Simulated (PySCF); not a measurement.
# Hf(BH4)4: forces at shaken geometries

Aim: move all atoms of relaxed Hf(BH4)4 at random and read energies and forces. 

Method: TPSS, Hf def2-SVP with ECP60, B def2-SVP, H def2-SVP; scalar-relativistic core potentials, no spin–orbit coupling; program: PySCF 2.14.0.

6 further runs of the same task are left out: 2 for a known fault of the program, 2 that didn't finish, 2 set aside as unsound or not needed. Runs told in other sessions of the task aren't counted.

### Step 1. The system as given

21 atoms, charge 0, spin multiplicity 1.

Bond lengths: Hf1–B2 2.319 Å, Hf1–H4 2.141 Å, Hf1–H5 2.139 Å, Hf1–H6 2.141 Å, Hf1–B7 2.319 Å, Hf1–H9 2.141 Å, Hf1–H10 2.139 Å, Hf1–H11 2.141 Å, Hf1–B12 2.318 Å, Hf1–H14 2.142 Å, Hf1–H15 2.139 Å, Hf1–H16 2.140 Å, Hf1–B17 2.318 Å, Hf1–H19 2.142 Å, Hf1–H20 2.139 Å, Hf1–H21 2.140 Å, B2–H3 1.200 Å, B2–H4 1.258 Å and more. Angles: B2–Hf1–H4 32.5°, B2–Hf1–H5 32.5°, B2–Hf1–H6 32.5°, B2–Hf1–B7 109.5°, B2–Hf1–H9 87.1°, B2–Hf1–H10 141.1°, B2–Hf1–H11 96.7°, B2–Hf1–B12 109.4°, B2–Hf1–H14 86.9°, B2–Hf1–H15 141.0°, B2–Hf1–H16 96.8°, B2–Hf1–B17 109.4°, B2–Hf1–H19 96.8°, B2–Hf1–H20 87.0°, B2–Hf1–H21 141.0°, H4–Hf1–H5 55.4°, H4–Hf1–H6 55.4°, H4–Hf1–B7 87.1° and more.

Geometry (Å):

```xyz
21
B4H16Hf
Hf    0.00000    0.00000   -0.05286
B     1.39855    1.27631    1.28542
H     2.12422    1.93622    1.97685
H     1.35206    0.06051    1.60555
H     1.71698    1.27034    0.06846
H     0.19801    1.65145    1.29512
B    -1.39855   -1.27630    1.28543
H    -2.12422   -1.93622    1.97685
H    -1.35206   -0.06050    1.60555
H    -1.71697   -1.27033    0.06846
H    -0.19801   -1.65143    1.29513
B     1.27740   -1.39893   -1.38952
H     1.93639   -2.12351   -2.08292
H     1.60058   -1.41786   -0.17383
H     0.04763   -1.66528   -1.39428
H     1.33751   -0.18439   -1.71284
B    -1.27738    1.39895   -1.38952
H    -1.93636    2.12355   -2.08291
H    -1.60056    1.41788   -0.17383
H    -0.04760    1.66528   -1.39428
H    -1.33750    0.18441   -1.71284
```

Formal oxidation states: Hf +4. An earlier session relaxed this geometry at TPSS, Hf def2-SVP with ECP60, B def2-SVP, H def2-SVP (singlet, point group T).

Its energy there is -157.086775 Eh.

### Step 2. Atoms moved at random, σ = 0.03 Å

run.py (the lines that set the calculation) reads:

```python
mol = gto.M(atom='''
Hf     0.02397    -0.02267    -0.02322
B      1.40145     1.28018     1.26885
H      2.14427     1.93554     1.97940
H      1.26340     0.07798     1.57981
H      1.78638     1.26271     0.02823
H      0.23484     1.70258     1.32625
B     -1.41161    -1.25241     1.28191
H     -2.13380    -1.97807     1.98543
H     -1.33152    -0.06548     1.66146
H     -1.68908    -1.30085     0.10106
H     -0.18744    -1.61265     1.29699
B      1.26577    -1.38934    -1.40712
H      1.98695    -2.11478    -2.10377
H      1.53600    -1.47162    -0.14348
H      0.08765    -1.70460    -1.35553
H      1.30621    -0.14390    -1.69951
B     -1.30915     1.39371    -1.40852
H     -1.95882     2.12846    -2.10292
H     -1.57040     1.45038    -0.20698
H     -0.06617     1.68414    -1.37786
H     -1.37877     0.14087    -1.77729''',
    basis={'Hf': 'def2-SVP', 'B': 'def2-SVP', 'H': 'def2-SVP'},
    ecp={'Hf': 'def2-SVP'},
    charge=0, spin=0)
mf = dft.RKS(mol, xc='TPSS')
mf.grids.atom_grid = (50, 194)
mf = mf.density_fit()  # fitting sets: Hf def2-universal-JKFIT, B def2-universal-JKFIT, H def2-universal-JKFIT
mf.conv_tol = 1e-08; mf.max_cycle = 55
mf.kernel(dm0)  # dm0: the density of the relaxed state
```

Run with:

```sh
$ OMP_NUM_THREADS=4 python run.py
```

The log of the run:

```text
init E= -157.041256701147
  HOMO = -0.328826978987672  LUMO = -0.0917977495207146  gap/eV = 6.44989
cycle= 1 E= -157.074882384599  delta_E= -0.0336  |g|= 0.0594  |ddm|= 0.337
  HOMO = -0.30129480037669  LUMO = -0.0740307123145132  gap/eV = 6.18417
cycle= 2 E= -157.074059376826  delta_E= 0.000823  |g|= 0.0774  |ddm|= 0.216
  HOMO = -0.308919700044308  LUMO = -0.0768041848476178  gap/eV = 6.31618
cycle= 3 E= -157.076215396454  delta_E= -0.00216  |g|= 0.0097  |ddm|= 0.113
  HOMO = -0.309316629394416  LUMO = -0.0763327006786559  gap/eV = 6.33982
cycle= 4 E= -157.076245404051  delta_E= -3e-05  |g|= 0.00384  |ddm|= 0.0183
  HOMO = -0.309462602941514  LUMO = -0.0768173234930169  gap/eV = 6.33060
cycle= 5 E= -157.07624977111  delta_E= -4.37e-06  |g|= 0.00133  |ddm|= 0.00636
  HOMO = -0.30944952738118  LUMO = -0.0766974919038842  gap/eV = 6.33351
cycle= 6 E= -157.076250402149  delta_E= -6.31e-07  |g|= 0.000183  |ddm|= 0.002
  HOMO = -0.309460075616681  LUMO = -0.0767139846681836  gap/eV = 6.33334
cycle= 7 E= -157.076250413581  delta_E= -1.14e-08  |g|= 3.27e-05  |ddm|= 0.000308
  HOMO = -0.309457292525252  LUMO = -0.0767134839537749  gap/eV = 6.33328
cycle= 8 E= -157.076250413971  delta_E= -3.9e-10  |g|= 4.39e-06  |ddm|= 6.95e-05
  HOMO = -0.309456726938244  LUMO = -0.0767126509272097  gap/eV = 6.33329
Extra cycle  E= -157.076250413971  delta_E= -3.41e-13  |g|= 4.64e-06  |ddm|= 1.48e-05
converged SCF energy = -157.076250413971
```

Wall time 12 s (4 threads of Arm Neoverse V1, shared host).

Read off: E = -157.076250 Eh (+0.286 eV from the relaxed state), HOMO -8.42 eV, LUMO -2.09 eV, Mulliken charge on Hf1 +0.34 e, largest force component 1.406 eV/Å. 

```csv
atom,Fx,Fy,Fz (eV/Å)
Hf1,-0.671,0.752,-0.974
B2,0.762,0.625,-0.102
H3,-0.188,-0.366,-0.202
H4,0.386,-0.237,0.306
H5,-0.474,-0.092,0.698
H6,-0.242,-0.001,-0.342
B7,-0.104,-0.968,1.406
H8,0.537,0.564,-0.475
H9,-0.146,0.114,-0.169
H10,-0.266,0.205,-0.695
H11,-0.133,-0.140,0.114
B12,1.160,-0.272,0.065
H13,-0.515,0.511,0.447
H14,0.237,0.238,-0.422
H15,-0.750,-0.061,-0.268
H16,0.033,-0.496,0.125
B17,0.698,-0.770,-0.314
H18,0.002,0.001,0.033
H19,-0.363,-0.164,0.516
H20,-0.143,-0.201,-0.221
H21,0.179,0.760,0.472
```

### Step 3. Atoms moved at random, σ = 0.06 Å

run.py (the lines that set the calculation) reads:

```python
mol = gto.M(atom='''
Hf     0.02986     0.02290    -0.05064
B      1.42068     1.22481     1.28583
H      2.11807     1.88521     1.91245
H      1.31522     0.02336     1.48849
H      1.66743     1.31424     0.02486
H      0.13076     1.63251     1.36230
B     -1.28551    -1.22704     1.34043
H     -2.05299    -1.88945     1.91897
H     -1.34231    -0.06837     1.56054
H     -1.71544    -1.21830     0.01483
H     -0.13184    -1.71031     1.26384
B      1.27934    -1.41609    -1.37391
H      1.89011    -2.04729    -2.14692
H      1.55525    -1.41903    -0.08459
H      0.04907    -1.67926    -1.25973
H      1.31266    -0.14793    -1.66089
B     -1.26187     1.37961    -1.43656
H     -1.86105     2.12412    -2.05023
H     -1.68581     1.35989    -0.12463
H     -0.07759     1.66345    -1.31763
H     -1.35390     0.19314    -1.76362''',
    basis={'Hf': 'def2-SVP', 'B': 'def2-SVP', 'H': 'def2-SVP'},
    ecp={'Hf': 'def2-SVP'},
    charge=0, spin=0)
mf = dft.RKS(mol, xc='TPSS')
mf.grids.atom_grid = (50, 194)
mf = mf.density_fit()  # fitting sets: Hf def2-universal-JKFIT, B def2-universal-JKFIT, H def2-universal-JKFIT
mf.conv_tol = 1e-08; mf.max_cycle = 55
mf.kernel(dm0)  # dm0: the density of the relaxed state
```

Run with:

```sh
$ OMP_NUM_THREADS=4 python run.py
```

The log of the run:

```text
init E= -157.040650457151
  HOMO = -0.317065322475211  LUMO = -0.0881857193575523  gap/eV = 6.22813
cycle= 1 E= -157.05041383995  delta_E= -0.00976  |g|= 0.147  |ddm|= 0.528
  HOMO = -0.281377067369054  LUMO = -0.0495658213328286  gap/eV = 6.30791
cycle= 2 E= -157.037428258135  delta_E= 0.013  |g|= 0.244  |ddm|= 0.577
  HOMO = -0.296145454100763  LUMO = -0.0703035804076832  gap/eV = 6.14547
cycle= 3 E= -157.057694792254  delta_E= -0.0203  |g|= 0.0367  |ddm|= 0.356
  HOMO = -0.297569288716089  LUMO = -0.0680297344927144  gap/eV = 6.24609
cycle= 4 E= -157.058150255343  delta_E= -0.000455  |g|= 0.00744  |ddm|= 0.0613
  HOMO = -0.297990237133205  LUMO = -0.0685719986554017  gap/eV = 6.24279
cycle= 5 E= -157.058167916619  delta_E= -1.77e-05  |g|= 0.00157  |ddm|= 0.0117
  HOMO = -0.297949388321305  LUMO = -0.0685506781101686  gap/eV = 6.24226
cycle= 6 E= -157.058168772369  delta_E= -8.56e-07  |g|= 0.00045  |ddm|= 0.00274
  HOMO = -0.29793873661324  LUMO = -0.0685307389051807  gap/eV = 6.24251
cycle= 7 E= -157.058168850901  delta_E= -7.85e-08  |g|= 7.45e-05  |ddm|= 0.000773
  HOMO = -0.297936312918159  LUMO = -0.06853055776443  gap/eV = 6.24245
cycle= 8 E= -157.058168852591  delta_E= -1.69e-09  |g|= 2.89e-05  |ddm|= 0.000145
  HOMO = -0.297936474704313  LUMO = -0.0685284643068644  gap/eV = 6.24251
Extra cycle  E= -157.058168852228  delta_E= 3.63e-10  |g|= 4.29e-05  |ddm|= 9.23e-05
converged SCF energy = -157.058168852228
```

It took 12 s on 4 threads of Arm Neoverse V1, shared host.

It gives: E = -157.058169 Eh (+0.778 eV from the relaxed state), HOMO -8.11 eV, LUMO -1.86 eV, Mulliken charge on Hf1 +0.25 e, largest force component 2.433 eV/Å. 

```csv
atom,Fx,Fy,Fz (eV/Å)
Hf1,-1.129,-0.194,-0.638
B2,-1.784,0.812,-1.221
H3,0.940,0.575,0.958
H4,0.452,-0.478,0.588
H5,0.021,-0.004,0.546
H6,1.240,-0.406,-0.196
B7,-0.755,-1.459,-2.195
H8,-0.455,-0.458,0.666
H9,0.243,1.299,0.638
H10,0.719,-0.029,1.336
H11,-0.082,0.385,0.102
B12,-0.608,1.124,1.225
H13,0.470,-0.573,-0.257
H14,0.377,-0.116,-0.959
H15,0.080,-0.047,-0.507
H16,0.032,-0.608,0.032
B17,-0.245,-0.923,2.433
H18,-0.942,1.155,-1.055
H19,0.628,-0.035,-1.295
H20,0.640,0.218,-0.115
H21,0.158,-0.238,-0.085
```

### Step 4. Atoms moved at random, σ = 0.15 Å

run.py (the lines that set the calculation) reads:

```python
mol = gto.M(atom='''
Hf     0.07230     0.13173     0.23042
B      1.44512     1.33877     1.13144
H      1.90224     1.79371     1.96802
H      1.26456     0.11396     1.79701
H      1.76452     1.00395    -0.27037
H      0.33548     1.86174     1.17505
B     -1.16583    -1.29864     1.29662
H     -1.85193    -2.38278     1.99690
H     -1.43946     0.31928     1.88053
H     -1.57961    -1.29043     0.34593
H     -0.04384    -1.77019     0.85900
B      1.25109    -1.52973    -1.15242
H      1.60701    -2.11055    -2.26414
H      1.48251    -1.31177    -0.06661
H     -0.06030    -1.60494    -1.52935
H      1.30640    -0.40744    -1.77916
B     -1.25353     1.36532    -1.26792
H     -1.80265     2.46182    -2.10095
H     -1.64529     1.39895    -0.01860
H      0.01322     1.71141    -1.52548
H     -1.60190     0.20600    -1.80273''',
    basis={'Hf': 'def2-SVP', 'B': 'def2-SVP', 'H': 'def2-SVP'},
    ecp={'Hf': 'def2-SVP'},
    charge=0, spin=0)
mf = dft.RKS(mol, xc='TPSS')
mf.grids.atom_grid = (50, 194)
mf = mf.density_fit()  # fitting sets: Hf def2-universal-JKFIT, B def2-universal-JKFIT, H def2-universal-JKFIT
mf.conv_tol = 1e-08; mf.max_cycle = 55
mf.kernel(dm0)  # dm0: the density of the relaxed state
```

Run with:

```sh
$ OMP_NUM_THREADS=4 python run.py
```

The log of the run:

```text
init E= -156.34185932625
  HOMO = -0.481275163054919  LUMO = -0.329496447872037  gap/eV = 4.13011
cycle= 1 E= -156.667862784111  delta_E= -0.326  |g|= 0.592  |ddm|= 1.79
  HOMO = -0.185798964020722  LUMO = -0.0459499562499222  gap/eV = 3.80549
cycle= 2 E= -156.460673155455  delta_E= 0.207  |g|= 0.952  |ddm|= 2.49
  HOMO = -0.254856322653907  LUMO = -0.116253109772646  gap/eV = 3.77159
cycle= 3 E= -156.790838117704  delta_E= -0.33  |g|= 0.133  |ddm|=  1.6
  HOMO = -0.268486960165572  LUMO = -0.110390532271101  gap/eV = 4.30202
cycle= 4 E= -156.796583487965  delta_E= -0.00575  |g|= 0.0654  |ddm|= 0.314
  HOMO = -0.265847971424153  LUMO = -0.115082895302399  gap/eV = 4.10253
cycle= 5 E= -156.798063716854  delta_E= -0.00148  |g|= 0.0185  |ddm|= 0.103
  HOMO = -0.265904828629738  LUMO = -0.114449879963662  gap/eV = 4.12130
cycle= 6 E= -156.798176382505  delta_E= -0.000113  |g|= 0.00353  |ddm|= 0.028
  HOMO = -0.265888947682741  LUMO = -0.114402882323836  gap/eV = 4.12215
cycle= 7 E= -156.798180367075  delta_E= -3.98e-06  |g|= 0.00132  |ddm|= 0.00718
  HOMO = -0.265869110794445  LUMO = -0.114394317579545  gap/eV = 4.12184
cycle= 8 E= -156.798180954791  delta_E= -5.88e-07  |g|= 0.000301  |ddm|= 0.00211
  HOMO = -0.265856830254883  LUMO = -0.114373678843164  gap/eV = 4.12207
cycle= 9 E= -156.798180989737  delta_E= -3.49e-08  |g|= 5.9e-05  |ddm|= 0.000562
  HOMO = -0.265857004344339  LUMO = -0.114375718755864  gap/eV = 4.12202
cycle= 10 E= -156.7981809911  delta_E= -1.36e-09  |g|= 1.32e-05  |ddm|= 0.000131
  HOMO = -0.265857845750563  LUMO = -0.114375233523184  gap/eV = 4.12205
Extra cycle  E= -156.798180991047  delta_E= 5.33e-11  |g|= 1.76e-05  |ddm|= 5.37e-05
converged SCF energy = -156.798180991047
```

It took 14 s on 4 threads of Arm Neoverse V1, shared host.

It gives: E = -156.798181 Eh (+7.853 eV from the relaxed state), HOMO -7.23 eV, LUMO -3.11 eV, Mulliken charge on Hf1 +0.32 e, largest force component 8.463 eV/Å. 

```csv
atom,Fx,Fy,Fz (eV/Å)
Hf1,-3.455,-2.834,-6.529
B2,0.847,-1.512,-1.104
H3,3.488,2.810,3.042
H4,0.202,1.330,-1.045
H5,0.296,1.107,2.679
H6,-0.357,0.009,-0.342
B7,-0.868,-3.345,8.463
H8,1.635,2.731,-1.210
H9,1.241,-2.788,-1.040
H10,-3.238,1.018,-5.967
H11,-0.075,0.741,1.750
B12,-2.877,0.907,-6.493
H13,0.516,-0.134,2.176
H14,1.452,-0.682,2.519
H15,1.078,-0.096,1.719
H16,0.267,0.450,0.976
B17,-1.221,2.081,-3.114
H18,0.821,-2.370,2.044
H19,0.621,0.158,-0.706
H20,-1.107,-0.901,1.182
H21,0.734,1.320,1.000
```

### Step 5. The displacements side by side

| σ (Å) | energy rise (eV) | harmonic estimate −½ F·u (eV) | largest force component (eV/Å) |
| --- | --- | --- | --- |
| 0.03 | 0.286 | 0.285 | 1.41 |
| 0.06 | 0.778 | 0.750 | 2.43 |
| 0.15 | 7.853 | 7.342 | 8.46 |

Every displacement raises the energy. For a harmonic well the rise equals −½ F·u; the two differ by at most 7 % here (a move with σ = 0.15 Å), from anharmonicity, the grid and the small forces left at the relaxed point. The largest moves cost over 1 eV, far outside the harmonic range, so agreement there can come from errors that cancel between squeezed and stretched bonds. These are double-zeta-type bases without diffuse functions. Spin–orbit coupling is left out.
